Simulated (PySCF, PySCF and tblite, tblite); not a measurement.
# C5H8N2O: telling isomers apart by computed NMR, part 3 of 4

PySCF and tblite. Atoms count from 0.

## Step 13: Shieldings, isomer B, conformer 2: B97-2/pcSseg-1 in tetrahydrofuran

What the job is given:

```
{"job": {"xc": "B97-2", "basis": "pcSseg-1", "solvent": "tetrahydrofuran", "kind": "nmr", "pop": false}, "charge": 0, "multiplicity": 1}
C      0.109598     2.294761     0.086377
O     -0.325663     0.998829    -0.256578
C      0.309520    -0.094402     0.244272
C      1.475969     0.064364     1.164460
N     -0.072954    -1.255333    -0.057560
C     -1.198475    -1.439970    -0.945346
C     -1.442038    -2.851959    -1.140687
N     -1.650513    -3.962895    -1.307736
H     -0.556173     2.978121    -0.438946
H      0.032649     2.473733     1.162101
H      1.137852     2.473373    -0.239092
H      2.281651     0.608991     0.674318
H      1.186329     0.607640     2.062762
H      1.826369    -0.924580     1.439968
H     -2.109819    -0.982560    -0.533384
H     -1.011898    -0.979167    -1.926341
```

What it wrote:

```text
coarse grid: 13600 points
cycle   1  E = -379.7256788298  dE =  1.094e+00  |g| = 6.780e-01  |ddm| = 3.594e+00
cycle   2  E = -379.5859835071  dE =  1.397e-01  |g| = 1.078e+00  |ddm| = 1.276e+00
cycle   3  E = -379.8116046317  dE = -2.256e-01  |g| = 1.836e-01  |ddm| = 7.953e-01
cycle   4  E = -379.8179904306  dE = -6.386e-03  |g| = 7.225e-02  |ddm| = 1.548e-01
cycle   5  E = -379.8189948461  dE = -1.004e-03  |g| = 1.804e-02  |ddm| = 5.253e-02
cycle   6  E = -379.8190631440  dE = -6.830e-05  |g| = 5.217e-03  |ddm| = 1.492e-02
cycle   7  E = -379.8190681860  dE = -5.042e-06  |g| = 2.384e-03  |ddm| = 5.069e-03
final grid: 132208 points
cycle   8  E = -379.8668338359  dE = -6.978e-05  |g| = 5.430e-03  |ddm| = 3.062e-02
cycle   9  E = -379.8668264647  dE =  7.371e-06  |g| = 8.060e-03  |ddm| = 9.115e-03
cycle  10  E = -379.8668392282  dE = -1.276e-05  |g| = 1.414e-03  |ddm| = 5.842e-03
cycle  11  E = -379.8668396184  dE = -3.902e-07  |g| = 4.518e-04  |ddm| = 1.053e-03
cycle  12  E = -379.8668396525  dE = -3.404e-08  |g| = 1.877e-04  |ddm| = 3.941e-04
cycle  13  E = -379.8668396596  dE = -7.121e-09  |g| = 5.650e-05  |ddm| = 1.498e-04
cycle  14  E = -379.8668396602  dE = -6.361e-10  |g| = 1.305e-05  |ddm| = 4.400e-05
converged SCF energy = -379.8668396602

GIAO shielding tensors (ppm)
atom      isotropic    diamagn.    paramagn.     s11        s22        s33       span
  0 C      129.434     244.215    -114.781    103.180    105.030    180.093     76.913
  1 O      176.917     403.980    -227.062      4.424    246.302    280.026    275.601
  2 C       21.031     256.012    -234.980    -64.480     45.265     82.308    146.788
  3 C      165.022     249.725     -84.703    148.999    159.037    187.030     38.032
  4 N       35.839     332.037    -296.198   -106.146      3.711    209.954    316.100
  5 C      150.571     245.058     -94.487    134.988    142.482    174.242     39.253
  6 C       60.882     259.400    -198.518    -56.228    -52.447    291.322    347.550
  7 N       -6.481     341.468    -347.949   -162.812   -156.163    299.531    462.343
  8 H       27.636      28.304      -0.668     23.676     25.951     33.281      9.605
  9 H       27.806      29.239      -1.434     24.312     25.888     33.217      8.905
 10 H       27.806      29.242      -1.435     24.313     25.889     33.217      8.904
 11 H       29.439      29.573      -0.134     25.574     28.202     34.541      8.967
 12 H       29.442      29.573      -0.131     25.580     28.199     34.546      8.966
 13 H       29.553      29.820      -0.267     24.988     29.142     34.528      9.540
 14 H       27.542      28.443      -0.901     22.207     28.839     31.580      9.373
 15 H       27.541      28.453      -0.912     22.204     28.849     31.568      9.365
```

It took 16 s on 1 thread of Intel Xeon 6975P-C, shared host.

This run: HOMO -7.38 eV, LUMO 0.27 eV; dipole 9.09 D.

## Step 14: Single-point energy, isomer B, conformer 2: B3LYP/def2-SVP in tetrahydrofuran

The job, as its differences from that of step 13:

```diff
@@ -1,2 +1,2 @@
-{"job": {"xc": "B97-2", "basis": "pcSseg-1", "solvent": "tetrahydrofuran", "kind": "nmr", "pop": false}, "charge": 0, "multiplicity": 1}
+{"job": {"xc": "B3LYP", "basis": "def2-SVP", "solvent": "tetrahydrofuran", "kind": "sp"}, "charge": 0, "multiplicity": 1}
 C      0.109598     2.294761     0.086377
```

What it wrote:

```text
coarse grid: 13600 points
cycle   1  E = -379.5880218982  dE =  1.053e+00  |g| = 7.025e-01  |ddm| = 4.348e+00
cycle   2  E = -379.4154914111  dE =  1.725e-01  |g| = 1.153e+00  |ddm| = 1.684e+00
cycle   3  E = -379.6827094209  dE = -2.672e-01  |g| = 1.960e-01  |ddm| = 1.015e+00
cycle   4  E = -379.6903126773  dE = -7.603e-03  |g| = 7.581e-02  |ddm| = 1.956e-01
cycle   5  E = -379.6914327058  dE = -1.120e-03  |g| = 2.022e-02  |ddm| = 6.593e-02
cycle   6  E = -379.6915216418  dE = -8.894e-05  |g| = 6.054e-03  |ddm| = 2.160e-02
cycle   7  E = -379.6915285935  dE = -6.952e-06  |g| = 2.768e-03  |ddm| = 7.827e-03
final grid: 132208 points
cycle   8  E = -379.7620522728  dE = -4.228e-05  |g| = 5.541e-03  |ddm| = 3.457e-02
cycle   9  E = -379.7620451343  dE =  7.138e-06  |g| = 7.953e-03  |ddm| = 1.164e-02
cycle  10  E = -379.7620592689  dE = -1.413e-05  |g| = 1.812e-03  |ddm| = 7.333e-03
cycle  11  E = -379.7620599674  dE = -6.985e-07  |g| = 2.477e-04  |ddm| = 1.470e-03
cycle  12  E = -379.7620599742  dE = -6.762e-09  |g| = 1.735e-04  |ddm| = 3.341e-04
cycle  13  E = -379.7620599805  dE = -6.322e-09  |g| = 5.190e-05  |ddm| = 1.786e-04
cycle  14  E = -379.7620599810  dE = -5.422e-10  |g| = 1.127e-05  |ddm| = 5.183e-05
converged SCF energy = -379.7620599810
```

Run time: 7 s. Hardware: 1 thread of Intel Xeon 6975P-C, shared host.

Key values: HOMO -7.22 eV, LUMO 0.27 eV; dipole 8.59 D.

## Step 15: Couplings, isomer B, conformer 1: B3LYP/6-31G*+pcJ-1

What the job is given:

```
{"job": {"xc": "B3LYP", "basis": {"default": "6-31G*", "H": "pcJ-1"}, "nuclei": ["H", "F", "P", "Si", "B"], "kind": "j"}, "charge": 0, "multiplicity": 1}
C     -1.416958    -0.883827    -1.193924
O     -0.791721    -0.308435    -0.070018
C      0.552775    -0.152417    -0.032756
C      1.403380    -0.655335    -1.154019
N      1.113200     0.407807     0.949545
C      0.317246     0.917219     2.048999
C     -0.636021     1.913507     1.614045
N     -1.366531     2.705196     1.230502
H     -1.216589    -0.309573    -2.101819
H     -1.104012    -1.921460    -1.341331
H     -2.484418    -0.855430    -0.981387
H      1.257644    -1.724831    -1.297945
H      1.151441    -0.143195    -2.081437
H      2.442130    -0.461404    -0.909036
H     -0.239207     0.109440     2.543995
H      1.010042     1.371681     2.765173
```

What it wrote:

```text
coarse grid: 13600 points
cycle   1  E = -379.9819048611  dE =  1.141e+00  |g| = 7.313e-01  |ddm| = 3.846e+00
cycle   2  E = -379.7594347756  dE =  2.225e-01  |g| = 1.264e+00  |ddm| = 1.747e+00
cycle   3  E = -380.0845696541  dE = -3.251e-01  |g| = 2.557e-01  |ddm| = 1.168e+00
cycle   4  E = -380.0978600253  dE = -1.329e-02  |g| = 8.781e-02  |ddm| = 2.439e-01
cycle   5  E = -380.0993390737  dE = -1.479e-03  |g| = 2.656e-02  |ddm| = 8.343e-02
cycle   6  E = -380.0994871004  dE = -1.480e-04  |g| = 9.402e-03  |ddm| = 2.683e-02
cycle   7  E = -380.0995044353  dE = -1.733e-05  |g| = 3.612e-03  |ddm| = 1.043e-02
cycle   8  E = -380.0995070299  dE = -2.595e-06  |g| = 4.892e-04  |ddm| = 2.911e-03
final grid: 132208 points
cycle   9  E = -380.0360149607  dE = -4.069e-05  |g| = 6.925e-03  |ddm| = 2.499e-02
cycle  10  E = -380.0360095230  dE =  5.438e-06  |g| = 8.655e-03  |ddm| = 1.217e-02
cycle  11  E = -380.0360258975  dE = -1.637e-05  |g| = 2.220e-03  |ddm| = 7.280e-03
cycle  12  E = -380.0360269052  dE = -1.008e-06  |g| = 4.438e-04  |ddm| = 2.043e-03
cycle  13  E = -380.0360269406  dE = -3.535e-08  |g| = 2.060e-04  |ddm| = 4.644e-04
cycle  14  E = -380.0360269483  dE = -7.769e-09  |g| = 7.192e-05  |ddm| = 1.995e-04
cycle  15  E = -380.0360269494  dE = -1.053e-09  |g| = 2.226e-05  |ddm| = 7.498e-05
cycle  16  E = -380.0360269495  dE = -9.936e-11  |g| = 4.885e-06  |ddm| = 1.830e-05
converged SCF energy = -380.0360269495

Indirect spin-spin couplings (Hz)
  i      j    bonds     total        FC       PSO       DSO        SD
  8 H    9 H    2     -9.563    -9.040     1.879    -2.402         -
  8 H   10 H    2    -13.281   -12.704     1.931    -2.508         -
  8 H   15 H    6     -0.325     0.073     0.823    -1.221         -
  9 H   10 H    2    -12.727   -12.137     1.954    -2.544         -
  9 H   12 H    5      0.168     0.097    -0.092     0.163         -
  9 H   14 H    6      0.600     0.768     0.322    -0.490         -
  9 H   15 H    6     -0.298     0.087     0.821    -1.205         -
 10 H   13 H    5     -0.245     0.293     1.201    -1.739         -
 10 H   15 H    6     -0.183     0.183     0.797    -1.163         -
 11 H   12 H    2    -17.749   -17.420     2.050    -2.379         -
 11 H   13 H    2    -14.449   -13.963     2.060    -2.546         -
 11 H   14 H    5      3.329     3.564     0.461    -0.696         -
 11 H   15 H    5     -0.387    -0.013     0.834    -1.208         -
 12 H   13 H    2    -15.080   -14.608     2.048    -2.520         -
 12 H   14 H    5      2.413     2.840     0.913    -1.341         -
 12 H   15 H    5     -0.390    -0.012     0.822    -1.200         -
 13 H   14 H    5     -0.317     0.012     0.735    -1.063         -
 13 H   15 H    5     -0.269    -0.093     0.443    -0.619         -
 14 H   15 H    2    -16.941   -16.617     1.837    -2.161         -
```

It took 20 s on 1 thread of Intel Xeon 6975P-C, shared host.

Key values: HOMO -7.18 eV, LUMO 0.21 eV; dipole 4.50 D.

## Step 16: Couplings, isomer B, conformer 2: B3LYP/6-31G*+pcJ-1

What the job is given:

```
{"job": {"xc": "B3LYP", "basis": {"default": "6-31G*", "H": "pcJ-1"}, "nuclei": ["H", "F", "P", "Si", "B"], "kind": "j"}, "charge": 0, "multiplicity": 1}
C      0.109598     2.294761     0.086377
O     -0.325663     0.998829    -0.256578
C      0.309520    -0.094402     0.244272
C      1.475969     0.064364     1.164460
N     -0.072954    -1.255333    -0.057560
C     -1.198475    -1.439970    -0.945346
C     -1.442038    -2.851959    -1.140687
N     -1.650513    -3.962895    -1.307736
H     -0.556173     2.978121    -0.438946
H      0.032649     2.473733     1.162101
H      1.137852     2.473373    -0.239092
H      2.281651     0.608991     0.674318
H      1.186329     0.607640     2.062762
H      1.826369    -0.924580     1.439968
H     -2.109819    -0.982560    -0.533384
H     -1.011898    -0.979167    -1.926341
```

What it wrote:

```text
coarse grid: 13600 points
cycle   1  E = -379.9820961100  dE =  1.134e+00  |g| = 7.301e-01  |ddm| = 3.867e+00
cycle   2  E = -379.7632715712  dE =  2.188e-01  |g| = 1.255e+00  |ddm| = 1.767e+00
cycle   3  E = -380.0853400998  dE = -3.221e-01  |g| = 2.526e-01  |ddm| = 1.190e+00
cycle   4  E = -380.0981820030  dE = -1.284e-02  |g| = 8.855e-02  |ddm| = 2.459e-01
cycle   5  E = -380.0996764352  dE = -1.494e-03  |g| = 2.790e-02  |ddm| = 8.574e-02
cycle   6  E = -380.0998378554  dE = -1.614e-04  |g| = 9.934e-03  |ddm| = 2.789e-02
cycle   7  E = -380.0998574175  dE = -1.956e-05  |g| = 3.450e-03  |ddm| = 1.081e-02
cycle   8  E = -380.0998598071  dE = -2.390e-06  |g| = 4.842e-04  |ddm| = 2.807e-03
final grid: 132208 points
cycle   9  E = -380.0369101256  dE = -3.986e-05  |g| = 7.065e-03  |ddm| = 2.575e-02
cycle  10  E = -380.0369026024  dE =  7.523e-06  |g| = 9.336e-03  |ddm| = 1.269e-02
cycle  11  E = -380.0369210997  dE = -1.850e-05  |g| = 2.562e-03  |ddm| = 8.038e-03
cycle  12  E = -380.0369224604  dE = -1.361e-06  |g| = 4.713e-04  |ddm| = 2.277e-03
cycle  13  E = -380.0369225010  dE = -4.058e-08  |g| = 2.052e-04  |ddm| = 4.809e-04
cycle  14  E = -380.0369225085  dE = -7.586e-09  |g| = 7.114e-05  |ddm| = 2.009e-04
cycle  15  E = -380.0369225096  dE = -1.033e-09  |g| = 2.338e-05  |ddm| = 7.860e-05
cycle  16  E = -380.0369225097  dE = -1.125e-10  |g| = 4.396e-06  |ddm| = 1.924e-05
converged SCF energy = -380.0369225097

Indirect spin-spin couplings (Hz)
  i      j    bonds     total        FC       PSO       DSO        SD
  8 H    9 H    2    -12.961   -12.366     1.972    -2.567         -
  8 H   10 H    2    -12.963   -12.368     1.972    -2.567         -
  8 H   13 H    5     -0.239     0.300     1.207    -1.746         -
  9 H   10 H    2     -9.715    -9.187     1.900    -2.429         -
  9 H   14 H    6      0.570     0.711     0.280    -0.421         -
 10 H   15 H    6      0.569     0.710     0.280    -0.420         -
 11 H   12 H    2    -17.678   -17.345     2.065    -2.397         -
 11 H   13 H    2    -14.871   -14.388     2.057    -2.540         -
 11 H   14 H    5      2.369     2.779     0.897    -1.308         -
 11 H   15 H    5      3.459     3.686     0.447    -0.674         -
 12 H   13 H    2    -14.881   -14.399     2.057    -2.540         -
 12 H   14 H    5      3.477     3.704     0.446    -0.673         -
 12 H   15 H    5      2.361     2.772     0.897    -1.308         -
 13 H   14 H    5     -0.294     0.043     0.745    -1.083         -
 13 H   15 H    5     -0.296     0.042     0.746    -1.083         -
 14 H   15 H    2    -22.516   -22.361     1.617    -1.772         -
```

Run time: 19 s. Hardware: 1 thread of Intel Xeon 6975P-C, shared host.

In short: HOMO -7.30 eV, LUMO 0.19 eV; dipole 7.17 D.

## Step 17: Boltzmann average, isomer B: properties at B97-2/pcSseg-1 in tetrahydrofuran

What the job is given:

```
{"job": {"study": "conf", "smiles": "CO/C(C)=N\\CC#N", "search": {"seed": 9714, "n_embed": 90, "ff_keep": 18, "window": 2.5, "nmax": 5, "temps": [250, 298.15, 350], "t_ref": 298.15, "order": 0.0005}, "level": {"nmr": {"xc": "B97-2", "basis": "pcSseg-1", "solvent": "tetrahydrofuran"}, "sp": {"xc": "B3LYP", "basis": "def2-SVP", "solvent": "tetrahydrofuran"}, "j": {"xc": "B3LYP", "basis": {"default": "6-31G*", "H": "pcJ-1"}, "nuclei": ["H", "F", "P", "Si", "B"]}}, "kind": "conf"}, "charge": 0, "multiplicity": 1}
C      0.109598     2.294761     0.086377
O     -0.325663     0.998829    -0.256578
C      0.309520    -0.094402     0.244272
C      1.475969     0.064364     1.164460
N     -0.072954    -1.255333    -0.057560
C     -1.198475    -1.439970    -0.945346
C     -1.442038    -2.851959    -1.140687
N     -1.650513    -3.962895    -1.307736
H     -0.556173     2.978121    -0.438946
H      0.032649     2.473733     1.162101
H      1.137852     2.473373    -0.239092
H      2.281651     0.608991     0.674318
H      1.186329     0.607640     2.062762
H      1.826369    -0.924580     1.439968
H     -2.109819    -0.982560    -0.533384
H     -1.011898    -0.979167    -1.926341
```

What it wrote:

```text
conformer  sym    E(xTB)   E(DFT)   G(298.15 K)  weight  dipole/D
    1     C1      0.000    0.396    0.462   0.3145    5.391
    2     Cs      1.471    0.000    0.000   0.6855    8.589

mean shielding (ppm) by class
class atoms           250 K   298.15 K      350 K
  0 C  0             129.47    129.474    129.478
  1 O  1              175.6    175.435    175.303
  2 C  2             19.949     19.814     19.706
  3 C  3            164.972    164.966    164.961
  4 N  4             36.489      36.57     36.635
  5 C  5            151.113    151.181    151.235
  6 C  6             61.272     61.321      61.36
  7 N  7             -6.772     -6.809     -6.838
  8 H  8,9,10        27.721     27.718     27.715
  9 H  11,12,13      29.474     29.473     29.473
 10 H  14,15         27.553     27.554     27.555
```

The search (ETKDG, MMFF94s, GFN2-xTB) embedded 90 structures, kept 2 distinct ones after the force field and 2 after xTB; 2 were carried on (window 2.5 kcal/mol at the search's own energies). Energies: B3LYP/def2-SVP in tetrahydrofuran with D3(BJ).

Conformer by conformer (298 K):

| no. | group | mirror pair | ΔE xTB | ΔE DFT | ΔG | weight (%) | μ (D) | C0–O1–C2–N4 (°) | C2–N4–C5–C6 (°) | A, B, C (GHz) |
| --- | --- | --- | --- | --- | --- | --- | --- | --- | --- | --- |
| 1 | C1 | yes | 0.00 | 0.40 | 0.46 | 31.4 | 5.39 | 177 | -59 | 3.20, 1.55, 1.19 |
| 2 | Cs | no | 1.47 | 0.00 | 0.00 | 68.6 | 8.59 | -180 | 180 | 5.61, 0.97, 0.84 |

Energies in kcal/mol. ΔG holds xTB vibrations and rotation, symmetry numbers and mirror pairs.

Weights (%) by temperature:

| no. | 250 K | 298 K | 350 K |
| --- | --- | --- | --- |
| 2 | 72.0 | 68.6 | 65.8 |
| 1 | 28.0 | 31.4 | 34.2 |

How the weights hang on the way they are made:

| scheme | 2 | 1 | mean μ (D) |
| --- | --- | --- | --- |
| DFT free energy | 69 | 31 | 7.58 |
| DFT energy, symmetry counted | 49 | 51 | 6.97 |
| DFT energy alone | 66 | 34 | 7.50 |
| xTB energy, symmetry counted | 4 | 96 | 5.52 |
| xTB free energy | 9 | 91 | 5.66 |
| lowest conformer only | 100 | 0 | 8.59 |
| equal weights | 50 | 50 | 6.99 |

Shifts against references run at the same level (¹H TMS 31.80, ¹³C TMS 186.9 ppm of shielding), by class of atoms, at 298 K:

| atoms | environment | no. 2 | no. 1 | average |
| --- | --- | --- | --- | --- |
| C2 | C=N carbon | 165.9 | 169.8 | 167.1 |
| C6 | nitrile carbon | 126.1 | 124.7 | 125.6 |
| C0 | methyl carbon bonded to O | 57.5 | 57.4 | 57.5 |
| C5 | sp3 CH2 bonded to N, α to a nitrile | 36.4 | 34.4 | 35.8 |
| C3 | methyl carbon | 21.9 | 22.1 | 22.0 |
| H14, H15 | hydrogen on an sp3 CH2 bonded to N, α to a nitrile | 4.26 | 4.22 | 4.25 |
| H8, H9, H10 | hydrogen on a methyl carbon bonded to O | 4.05 | 4.15 | 4.08 |
| H11, H12, H13 | hydrogen on a methyl carbon | 2.32 | 2.34 | 2.33 |
| O1 | ether oxygen | 176.9 (σ) | 172.2 (σ) | 175.4 (σ) |
| N7 | nitrile nitrogen | -6.5 (σ) | -7.5 (σ) | -6.8 (σ) |
| N4 | imine nitrogen | 35.8 (σ) | 38.2 (σ) | 36.6 (σ) |

Couplings (Hz, B3LYP/6-31G*+pcJ-1; one pair named for each class), from conformers that hold 100 % of the weight:

| pair | bonds | no. 2 | no. 1 | average |
| --- | --- | --- | --- | --- |
| H14–H15 | 2 | -22.5 | -16.9 | -20.8 |
| H11–H12 | 2 | -15.8 | -15.8 | -15.8 |
| H8–H9 | 2 | -11.9 | -11.9 | -11.9 |

Effective distances for nuclear Overhauser effects, ⟨r⁻⁶⟩^(−1/6) over all pairs of two classes (Å): H8···H11 2.89.

## Step 18: Shieldings, isomer B, conformer 1: HCTH407/pcSseg-1 in acetonitrile

What the job is given:

```
{"job": {"xc": "HCTH407", "basis": "pcSseg-1", "solvent": "acetonitrile", "grid": 3, "kind": "nmr", "pop": false}, "charge": 0, "multiplicity": 1}
C     -1.416958    -0.883827    -1.193924
O     -0.791721    -0.308435    -0.070018
C      0.552775    -0.152417    -0.032756
C      1.403380    -0.655335    -1.154019
N      1.113200     0.407807     0.949545
C      0.317246     0.917219     2.048999
C     -0.636021     1.913507     1.614045
N     -1.366531     2.705196     1.230502
H     -1.216589    -0.309573    -2.101819
H     -1.104012    -1.921460    -1.341331
H     -2.484418    -0.855430    -0.981387
H      1.257644    -1.724831    -1.297945
H      1.151441    -0.143195    -2.081437
H      2.442130    -0.461404    -0.909036
H     -0.239207     0.109440     2.543995
H      1.010042     1.371681     2.765173
```

What it wrote:

```text
coarse grid: 13600 points
cycle   1  E = -379.7667333882  dE =  9.354e-01  |g| = 7.786e-01  |ddm| = 3.649e+00
cycle   2  E = -379.4684564709  dE =  2.983e-01  |g| = 1.427e+00  |ddm| = 1.827e+00
cycle   3  E = -379.8670504034  dE = -3.986e-01  |g| = 3.420e-01  |ddm| = 1.246e+00
cycle   4  E = -379.8915062034  dE = -2.446e-02  |g| = 1.149e-01  |ddm| = 2.757e-01
cycle   5  E = -379.8940077820  dE = -2.502e-03  |g| = 3.632e-02  |ddm| = 9.325e-02
cycle   6  E = -379.8942883100  dE = -2.805e-04  |g| = 9.256e-03  |ddm| = 2.993e-02
cycle   7  E = -379.8943015066  dE = -1.320e-05  |g| = 5.895e-03  |ddm| = 1.090e-02
cycle   8  E = -379.8943084379  dE = -6.931e-06  |g| = 1.447e-03  |ddm| = 4.889e-03
final grid: 190944 points
cycle   9  E = -379.9505771260  dE = -1.184e-04  |g| = 1.324e-02  |ddm| = 5.422e-02
cycle  10  E = -379.9504777318  dE =  9.939e-05  |g| = 2.648e-02  |ddm| = 2.456e-02
cycle  11  E = -379.9506070023  dE = -1.293e-04  |g| = 4.410e-03  |ddm| = 1.826e-02
cycle  12  E = -379.9506113077  dE = -4.305e-06  |g| = 8.276e-04  |ddm| = 3.474e-03
cycle  13  E = -379.9506114116  dE = -1.039e-07  |g| = 4.422e-04  |ddm| = 8.418e-04
cycle  14  E = -379.9506114463  dE = -3.471e-08  |g| = 1.951e-04  |ddm| = 3.490e-04
cycle  15  E = -379.9506114541  dE = -7.793e-09  |g| = 4.248e-05  |ddm| = 1.456e-04
cycle  16  E = -379.9506114545  dE = -3.716e-10  |g| = 9.571e-06  |ddm| = 3.562e-05
converged SCF energy = -379.9506114545

GIAO shielding tensors (ppm)
atom      isotropic    diamagn.    paramagn.     s11        s22        s33       span
  0 C      126.454     246.114    -119.660     99.041    101.385    178.935     79.894
  1 O      157.990     405.609    -247.619    -21.092    221.921    273.141    294.233
  2 C       19.099     257.082    -237.983    -58.571     37.663     78.206    136.777
  3 C      162.874     251.059     -88.184    147.377    155.786    185.460     38.083
  4 N       41.972     331.522    -289.550    -93.209      5.566    213.560    306.769
  5 C      149.374     249.781    -100.406    132.937    144.411    170.774     37.837
  6 C       62.983     261.478    -198.495    -51.928    -46.555    287.432    339.359
  7 N       -0.089     345.398    -345.487   -146.949   -141.643    288.325    435.274
  8 H       27.472      31.045      -3.573     24.270     25.462     32.685      8.415
  9 H       27.449      30.140      -2.692     24.002     25.520     32.824      8.822
 10 H       27.366      30.042      -2.676     23.522     25.899     32.678      9.157
 11 H       29.223      29.928      -0.705     25.192     28.207     34.270      9.077
 12 H       29.193      30.643      -1.450     25.533     28.095     33.949      8.416
 13 H       29.572      29.923      -0.351     25.327     28.979     34.410      9.083
 14 H       27.355      29.538      -2.183     24.199     25.870     31.996      7.797
 15 H       27.284      25.973       1.311     22.643     26.733     32.478      9.835
```

It took 18 s on 1 thread of Intel Xeon 6975P-C, shared host.

This run: HOMO -6.43 eV, LUMO -0.90 eV; dipole 5.72 D.

(Part 3 of 4 ends here.)
